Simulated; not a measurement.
# MnV: response to a displaced atom

MnV is deformed so: atom 2 (V) moved by (0.000, 0.000, 0.200) Å. What stress and forces result, by LAPW, PAW and all-electron datasets made for the crystal?

Program: an electronic-structure code. Level of theory: DFT PBE, scalar-relativistic. These are calculated values, not measurements.

## Step 1: The structure to begin with

The structure is cubic, space group Pm-3m (No. 221). Conventional cell: a = 2.900 Å, b = 2.900 Å, c = 2.900 Å, α = 90.00°, β = 90.00°, γ = 90.00°. Around Mn (site symmetry m-3m) lie 8 V at 2.51 Å. V (site symmetry m-3m) is surrounded by 8 Mn at 2.51 Å.

As a file:

```
Mn V
1.0
     2.90000    0.00000    0.00000
     0.00000    2.90000    0.00000
     0.00000    0.00000    2.90000
Mn V
1 1
Direct
  0.00000 0.00000 0.00000
  0.50000 0.50000 0.50000
```

Atoms are numbered in the order of the input: Mn1, V2.

## Step 2: The deformed structure

Space group Pm-3m before, P4mm after.

## Step 3: All-electron LAPW

The input, input.yaml:

```yaml
crystal:
  lattice:
    - [2.9, 0.0, 0.0]
    - [0.0, 2.9, 0.0]
    - [0.0, 0.0, 2.9]
  atoms:
    - { symbol: Mn, position: [0.0, 0.0, 0.0], spin: 4.0 }
    - { symbol: V, position: [0.5, 0.5, 0.5689655172], spin: 1.5 }
magnetization:
  spin_polarized: true
kpoints:
  mp_grid: { grid: [13, 13, 13] }
scf:
  occupations: { method: fermi_dirac, width: 0.08 }
hamiltonian:
  xc: pbe
  pseudopotentials: { kind: all_electron, lapw: { basis_error: 0.00025 } }
output:
  forces: true
  stress: true
  eigenvalues: true
```

## Step 4: Frozen-core PAW

Changes to input.yaml since step 3:

```diff
@@ -16,3 +16,3 @@
   xc: pbe
-  pseudopotentials: { kind: all_electron, lapw: { basis_error: 0.00025 } }
+  pseudopotentials: { kind: paw }
 output:
@@ -21 +21,2 @@
   eigenvalues: true
+  efg: { contact_densities: true }
```

## Step 5: All-electron PAW on datasets made for the crystal

Changes to input.yaml since step 4:

```diff
@@ -16,3 +16,3 @@
   xc: pbe
-  pseudopotentials: { kind: paw }
+  pseudopotentials: { kind: all_electron, datasets: crystal }
 output:
```

(Steps that only read results are left out.)

Q: Predict the outcome of this session. Wanted: pressure; largest shear or deviatoric stress; force on V2 along the move.

As calculated:

| quantity | value |
| --- | --- |
| pressure | LAPW -4.08, PAW -4.03, crystal datasets -4.08 GPa |
| largest shear or deviatoric stress (LAPW) | 0.70 GPa |
| force on V2 along the move | -1.108 eV/Å |

**Reading.** V2 feels a force against its move, a stiffness of 5.54 eV/Å² with all periodic images moving together. No run of the undeformed cell stands beside it, so the pressure holds what the given cell had before the change. PAW: stress within 0.05 GPa of LAPW, forces within 1 meV/Å. Crystal datasets: stress within 0.01 GPa of LAPW, forces within 1 meV/Å.

Time and hardware: 3 timed runs behind this (inputs of 2 atoms) needed 37 s to 4.2 min of wall time each, on one thread (processor not recorded). The program was a development build.
